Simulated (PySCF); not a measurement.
# GaH4: NMR shifts in solvents

Aim: compute the NMR shifts of GaH4 (`[GaH4-]`), and see what a dielectric continuum does where one was used.

The runs use PySCF 2.14.0, with density-fitted response routines of our own; the level of theory stands in each step. All values are computed, except where a source is named. Atoms count from 0, in the outputs and in this text.

**1. The starting structure**

5 atoms, charge -1, multiplicity 1; geometry from: GFN2-xTB.

Bonds of the start (Å): Ga0–H1 1.17, Ga0–H2 1.17, Ga0–H3 1.17, Ga0–H4 1.17.

**2. Optimising the geometry at PBE0-D3(BJ)/def2-SVP**

Job settings and geometry (Å):

```
{"job": {"xc": "PBE0", "basis": "def2-SVP", "d3": "d3bj", "grid": 1, "kind": "geom"}, "charge": -1, "multiplicity": 1}
Ga     0.003460     0.001160    -0.006890
H     -0.055540    -0.061610    -1.176650
H     -0.283340     0.823310     0.779000
H      0.868840     0.223790     0.752980
H     -0.516160    -0.980940    -0.382810
```

Log:

```text
step   0  E = -1926.32217788  max force = 0.284904
step   1  E = -1926.50041927  max force = 0.175627
step   2  E = -1926.64285121  max force = 0.090571
step   3  E = -1926.72445715  max force = 0.036906
step   4  E = -1926.74778500  max force = 0.010188
step   5  E = -1926.74964320  max force = 0.003261
step   6  E = -1926.74977959  max force = 0.001275
step   7  E = -1926.74981780  max force = 0.000317
step   8  E = -1926.74982732  max force = 0.000109
optimisation converged
```

It took 5.2 s on 1 thread, shared host.

Relaxation path:

```
step  energy from step 0 (eV)  largest force component (eV/Å)
   0                   0.0000                         14.6504
   1                  -4.8502                          9.0311
   2                  -8.7260                          4.6573
   3                 -10.9466                          1.8978
   4                 -11.5814                          0.5239
   5                 -11.6319                          0.1677
   6                 -11.6356                          0.0656
   7                 -11.6367                          0.0163
   8                 -11.6369                          0.0056
```

Close pairs (by a distance rule), those that changed most:

```
  bond  before (Å)  after (Å)  change (Å)
Ga0–H1       1.173      1.626      +0.453
Ga0–H2       1.173      1.626      +0.453
Ga0–H4       1.173      1.626      +0.453
Ga0–H3       1.173      1.626      +0.453
```

The final coordinates are the input of the step that follows.

```
                         at the end point                   value
  point group (found at 0.08 Å tolerance)                      Td
rotational constants (GHz, main isotopes)  71.187, 71.176, 71.027
```

**3. Shielding tensors: PBE0/pcSseg-1 in chloroform**

Job settings and geometry (Å):

```
{"job": {"kind": "nmr", "xc": "PBE0", "basis": "pcSseg-1", "solvent": "chloroform", "pop": false}, "charge": -1, "multiplicity": 1}
Ga     0.003394     0.001162    -0.006940
H      0.193313     0.436585    -1.561978
H     -0.894589     1.117956     0.761278
H      1.460884    -0.110060     0.705063
H     -0.745743    -1.439934     0.068207
```

With the program's defaults for keys left out, this is: GIAO PBE0/pcSseg-1 NMR shielding, non-relativistic, IEF-PCM chloroform.

Log:

```text
coarse grid: 17304 points
cycle   1  E = -1926.8181882612  dE = -9.279e-01  |g| = 8.700e-01  |ddm| = 1.857e+00
cycle   2  E = -1926.8091811532  dE =  9.007e-03  |g| = 9.147e-01  |ddm| = 6.434e-01
cycle   3  E = -1926.8699984260  dE = -6.082e-02  |g| = 9.179e-02  |ddm| = 3.723e-01
cycle   4  E = -1926.8710827510  dE = -1.084e-03  |g| = 1.308e-02  |ddm| = 8.120e-02
cycle   5  E = -1926.8711167392  dE = -3.399e-05  |g| = 8.376e-04  |ddm| = 1.590e-02
cycle   6  E = -1926.8711169225  dE = -1.833e-07  |g| = 5.156e-05  |ddm| = 1.324e-03
final grid: 34784 points
cycle   7  E = -1926.8711166849  dE = -3.646e-09  |g| = 2.130e-05  |ddm| = 4.551e-04
cycle   8  E = -1926.8711166850  dE = -8.049e-11  |g| = 2.014e-05  |ddm| = 6.517e-05
converged SCF energy = -1926.8711166850

GIAO shielding tensors (ppm)
atom      isotropic    diamagn.    paramagn.     s11        s22        s33       span
  0 Ga    1696.418    2637.325    -940.908   1696.064   1696.104   1697.084      1.021
  1 H       28.607      29.122      -0.516     23.871     23.876     38.073     14.202
  2 H       28.607      29.124      -0.516     23.872     23.877     38.074     14.202
  3 H       28.608      29.125      -0.517     23.871     23.877     38.075     14.203
  4 H       28.608      29.124      -0.517     23.871     23.877     38.074     14.203
```

It took 1.2 s on 1 thread, shared host.

The references, computed at this level on geometries of the same kind, shield at (ppm): 1H TMS 31.25, 71Ga GaH4- 1696. Their shielding less the atom's gives the shift. The references are single molecules in the same continuum. Shifts against hydride references such as AlH4− lie on their own scale. This molecule is itself the reference for 71Ga, where its shift is zero by definition. Atoms listed in one row are averaged.

```
         atoms       environment  σ (ppm)  δ (ppm)
H1, H2, H3, H4  hydrogen on a Ga    28.61     2.64
           Ga0  Ga bonded to 4 H     1696        0
```

**4. Nuclear shieldings: PBE0/pcSseg-1 in dimethylsulfoxide**

Job settings and geometry (Å):

```
{"job": {"kind": "nmr", "xc": "PBE0", "basis": "pcSseg-1", "solvent": "dimethylsulfoxide", "pop": false}, "charge": -1, "multiplicity": 1}
Ga     0.003394     0.001162    -0.006940
H      0.193313     0.436585    -1.561978
H     -0.894589     1.117956     0.761278
H      1.460884    -0.110060     0.705063
H     -0.745743    -1.439934     0.068207
```

Level: GIAO PBE0/pcSseg-1 NMR shielding, non-relativistic, IEF-PCM dimethylsulfoxide.

Log:

```text
coarse grid: 17304 points
cycle   1  E = -1926.8366042637  dE = -9.462e-01  |g| = 8.698e-01  |ddm| = 1.858e+00
cycle   2  E = -1926.8266929953  dE =  9.911e-03  |g| = 9.165e-01  |ddm| = 6.394e-01
cycle   3  E = -1926.8878843340  dE = -6.119e-02  |g| = 9.081e-02  |ddm| = 3.736e-01
cycle   4  E = -1926.8889307932  dE = -1.046e-03  |g| = 1.263e-02  |ddm| = 7.877e-02
cycle   5  E = -1926.8889615056  dE = -3.071e-05  |g| = 8.012e-04  |ddm| = 1.502e-02
cycle   6  E = -1926.8889616778  dE = -1.722e-07  |g| = 5.952e-05  |ddm| = 1.600e-03
final grid: 34784 points
cycle   7  E = -1926.8889614644  dE = -4.209e-09  |g| = 3.107e-05  |ddm| = 4.876e-04
cycle   8  E = -1926.8889614644  dE = -8.072e-11  |g| = 3.597e-05  |ddm| = 8.307e-05
cycle   9  E = -1926.8889614645  dE = -8.367e-11  |g| = 3.157e-06  |ddm| = 1.391e-05
converged SCF energy = -1926.8889614645

GIAO shielding tensors (ppm)
atom      isotropic    diamagn.    paramagn.     s11        s22        s33       span
  0 Ga    1693.103    2637.342    -944.239   1692.751   1692.781   1693.777      1.026
  1 H       28.637      29.157      -0.520     23.904     23.910     38.097     14.193
  2 H       28.636      29.158      -0.521     23.903     23.909     38.097     14.194
  3 H       28.636      29.157      -0.521     23.902     23.908     38.097     14.195
  4 H       28.636      29.157      -0.521     23.903     23.908     38.097     14.194
```

Wall time 1.2 s (1 thread, shared host).

In short: δ Ga0 0, H1 2.60 ppm (means over like atoms).

**5. Shielding tensors: PBE0/pcSseg-1 in water**

Job settings and geometry (Å):

```
{"job": {"kind": "nmr", "xc": "PBE0", "basis": "pcSseg-1", "solvent": "water", "pop": false}, "charge": -1, "multiplicity": 1}
Ga     0.003394     0.001162    -0.006940
H      0.193313     0.436585    -1.561978
H     -0.894589     1.117956     0.761278
H      1.460884    -0.110060     0.705063
H     -0.745743    -1.439934     0.068207
```

Level: GIAO PBE0/pcSseg-1 NMR shielding, non-relativistic, IEF-PCM water.

Log:

```text
coarse grid: 17304 points
cycle   1  E = -1926.8374313329  dE = -9.470e-01  |g| = 8.698e-01  |ddm| = 1.858e+00
cycle   2  E = -1926.8274816005  dE =  9.950e-03  |g| = 9.165e-01  |ddm| = 6.393e-01
cycle   3  E = -1926.8886889891  dE = -6.121e-02  |g| = 9.076e-02  |ddm| = 3.737e-01
cycle   4  E = -1926.8897337445  dE = -1.045e-03  |g| = 1.261e-02  |ddm| = 7.867e-02
cycle   5  E = -1926.8897643148  dE = -3.057e-05  |g| = 7.997e-04  |ddm| = 1.499e-02
cycle   6  E = -1926.8897644868  dE = -1.720e-07  |g| = 6.001e-05  |ddm| = 1.617e-03
final grid: 34784 points
cycle   7  E = -1926.8897642743  dE = -4.238e-09  |g| = 3.165e-05  |ddm| = 4.899e-04
cycle   8  E = -1926.8897642744  dE = -7.844e-11  |g| = 3.687e-05  |ddm| = 8.427e-05
cycle   9  E = -1926.8897642745  dE = -9.186e-11  |g| = 3.140e-06  |ddm| = 1.427e-05
converged SCF energy = -1926.8897642745

GIAO shielding tensors (ppm)
atom      isotropic    diamagn.    paramagn.     s11        s22        s33       span
  0 Ga    1692.954    2637.342    -944.388   1692.602   1692.632   1693.628      1.026
  1 H       28.638      29.159      -0.521     23.906     23.911     38.098     14.192
  2 H       28.638      29.159      -0.522     23.905     23.910     38.098     14.193
  3 H       28.637      29.158      -0.521     23.904     23.909     38.098     14.195
  4 H       28.638      29.159      -0.521     23.904     23.910     38.098     14.194
```

Run time: 1.1 s. Hardware: 1 thread, shared host.

In short: δ Ga0 0, H1 2.60 ppm (means over like atoms).

**6. NMR shieldings: PBE0/pcSseg-1 in acetonitrile**

Job settings and geometry (Å):

```
{"job": {"kind": "nmr", "xc": "PBE0", "basis": "pcSseg-1", "solvent": "acetonitrile", "pop": false}, "charge": -1, "multiplicity": 1}
Ga     0.003394     0.001162    -0.006940
H      0.193313     0.436585    -1.561978
H     -0.894589     1.117956     0.761278
H      1.460884    -0.110060     0.705063
H     -0.745743    -1.439934     0.068207
```

Level: GIAO PBE0/pcSseg-1 NMR shielding, non-relativistic, IEF-PCM acetonitrile.

Log:

```text
coarse grid: 17304 points
cycle   1  E = -1926.8359626420  dE = -9.456e-01  |g| = 8.698e-01  |ddm| = 1.858e+00
cycle   2  E = -1926.8260813574  dE =  9.881e-03  |g| = 9.164e-01  |ddm| = 6.395e-01
cycle   3  E = -1926.8872601894  dE = -6.118e-02  |g| = 9.084e-02  |ddm| = 3.736e-01
cycle   4  E = -1926.8883079705  dE = -1.048e-03  |g| = 1.264e-02  |ddm| = 7.885e-02
cycle   5  E = -1926.8883387937  dE = -3.082e-05  |g| = 8.024e-04  |ddm| = 1.505e-02
cycle   6  E = -1926.8883389660  dE = -1.724e-07  |g| = 5.915e-05  |ddm| = 1.588e-03
final grid: 34784 points
cycle   7  E = -1926.8883387518  dE = -4.169e-09  |g| = 3.063e-05  |ddm| = 4.859e-04
cycle   8  E = -1926.8883387519  dE = -8.913e-11  |g| = 3.529e-05  |ddm| = 8.217e-05
cycle   9  E = -1926.8883387519  dE = -8.072e-11  |g| = 3.170e-06  |ddm| = 1.364e-05
converged SCF energy = -1926.8883387519

GIAO shielding tensors (ppm)
atom      isotropic    diamagn.    paramagn.     s11        s22        s33       span
  0 Ga    1693.219    2637.342    -944.123   1692.867   1692.897   1693.893      1.026
  1 H       28.636      29.156      -0.520     23.903     23.908     38.096     14.193
  2 H       28.635      29.157      -0.521     23.902     23.908     38.096     14.194
  3 H       28.635      29.156      -0.521     23.901     23.907     38.097     14.195
  4 H       28.635      29.156      -0.521     23.902     23.907     38.097     14.195
```

Run time: 1.2 s. Hardware: 1 thread, shared host.

In short: δ Ga0 0, H1 2.60 ppm (means over like atoms).

**7. Shielding tensors: PBE0/pcSseg-1 in benzene**

Job settings and geometry (Å):

```
{"job": {"kind": "nmr", "xc": "PBE0", "basis": "pcSseg-1", "solvent": "benzene", "pop": false}, "charge": -1, "multiplicity": 1}
Ga     0.003394     0.001162    -0.006940
H      0.193313     0.436585    -1.561978
H     -0.894589     1.117956     0.761278
H      1.460884    -0.110060     0.705063
H     -0.745743    -1.439934     0.068207
```

With the program's defaults for keys left out, this is: GIAO PBE0/pcSseg-1 NMR shielding, non-relativistic, IEF-PCM benzene.

Log:

```text
coarse grid: 17304 points
cycle   1  E = -1926.7961139002  dE = -9.060e-01  |g| = 8.703e-01  |ddm| = 1.857e+00
cycle   2  E = -1926.7882829763  dE =  7.831e-03  |g| = 9.126e-01  |ddm| = 6.492e-01
cycle   3  E = -1926.8486274280  dE = -6.034e-02  |g| = 9.292e-02  |ddm| = 3.705e-01
cycle   4  E = -1926.8497565054  dE = -1.129e-03  |g| = 1.362e-02  |ddm| = 8.442e-02
cycle   5  E = -1926.8497946064  dE = -3.810e-05  |g| = 8.847e-04  |ddm| = 1.701e-02
cycle   6  E = -1926.8497948121  dE = -2.057e-07  |g| = 4.689e-05  |ddm| = 1.158e-03
final grid: 34784 points
cycle   7  E = -1926.8497945431  dE = -3.428e-09  |g| = 1.545e-05  |ddm| = 4.439e-04
cycle   8  E = -1926.8497945431  dE = -8.390e-11  |g| = 8.684e-06  |ddm| = 5.781e-05
converged SCF energy = -1926.8497945431

GIAO shielding tensors (ppm)
atom      isotropic    diamagn.    paramagn.     s11        s22        s33       span
  0 Ga    1700.383    2637.283    -936.900   1700.022   1700.084   1701.043      1.021
  1 H       28.573      29.082      -0.509     23.835     23.840     38.044     14.209
  2 H       28.574      29.083      -0.509     23.835     23.841     38.045     14.210
  3 H       28.574      29.085      -0.510     23.836     23.841     38.046     14.211
  4 H       28.574      29.084      -0.510     23.835     23.841     38.046     14.211
```

Wall time 1.1 s (1 thread, shared host).

This run: δ Ga0 0, H1 2.68 ppm (means over like atoms).

**8. Shielding tensors: PBE0/pcSseg-1 in methanol**

Job settings and geometry (Å):

```
{"job": {"kind": "nmr", "xc": "PBE0", "basis": "pcSseg-1", "solvent": "methanol", "pop": false}, "charge": -1, "multiplicity": 1}
Ga     0.003394     0.001162    -0.006940
H      0.193313     0.436585    -1.561978
H     -0.894589     1.117956     0.761278
H      1.460884    -0.110060     0.705063
H     -0.745743    -1.439934     0.068207
```

With the program's defaults for keys left out, this is: GIAO PBE0/pcSseg-1 NMR shielding, non-relativistic, IEF-PCM methanol.

Log:

```text
coarse grid: 17304 points
cycle   1  E = -1926.8357082695  dE = -9.453e-01  |g| = 8.698e-01  |ddm| = 1.858e+00
cycle   2  E = -1926.8258389064  dE =  9.869e-03  |g| = 9.164e-01  |ddm| = 6.396e-01
cycle   3  E = -1926.8870127670  dE = -6.117e-02  |g| = 9.085e-02  |ddm| = 3.736e-01
cycle   4  E = -1926.8880610723  dE = -1.048e-03  |g| = 1.265e-02  |ddm| = 7.888e-02
cycle   5  E = -1926.8880919393  dE = -3.087e-05  |g| = 8.029e-04  |ddm| = 1.506e-02
cycle   6  E = -1926.8880921118  dE = -1.725e-07  |g| = 5.901e-05  |ddm| = 1.583e-03
final grid: 34784 points
cycle   7  E = -1926.8880918972  dE = -4.157e-09  |g| = 3.046e-05  |ddm| = 4.852e-04
cycle   8  E = -1926.8880918973  dE = -8.367e-11  |g| = 3.502e-05  |ddm| = 8.182e-05
cycle   9  E = -1926.8880918974  dE = -1.096e-10  |g| = 3.175e-06  |ddm| = 1.353e-05
converged SCF energy = -1926.8880918974

GIAO shielding tensors (ppm)
atom      isotropic    diamagn.    paramagn.     s11        s22        s33       span
  0 Ga    1693.265    2637.342    -944.077   1692.913   1692.943   1693.939      1.025
  1 H       28.635      29.156      -0.520     23.902     23.908     38.096     14.193
  2 H       28.635      29.156      -0.521     23.902     23.907     38.096     14.194
  3 H       28.634      29.156      -0.521     23.901     23.906     38.096     14.196
  4 H       28.635      29.156      -0.521     23.901     23.907     38.096     14.195
```

Wall time 1.2 s (1 thread, shared host).

In short: δ Ga0 0, H1 2.61 ppm (means over like atoms).

(Part 1 of 2 ends here.)
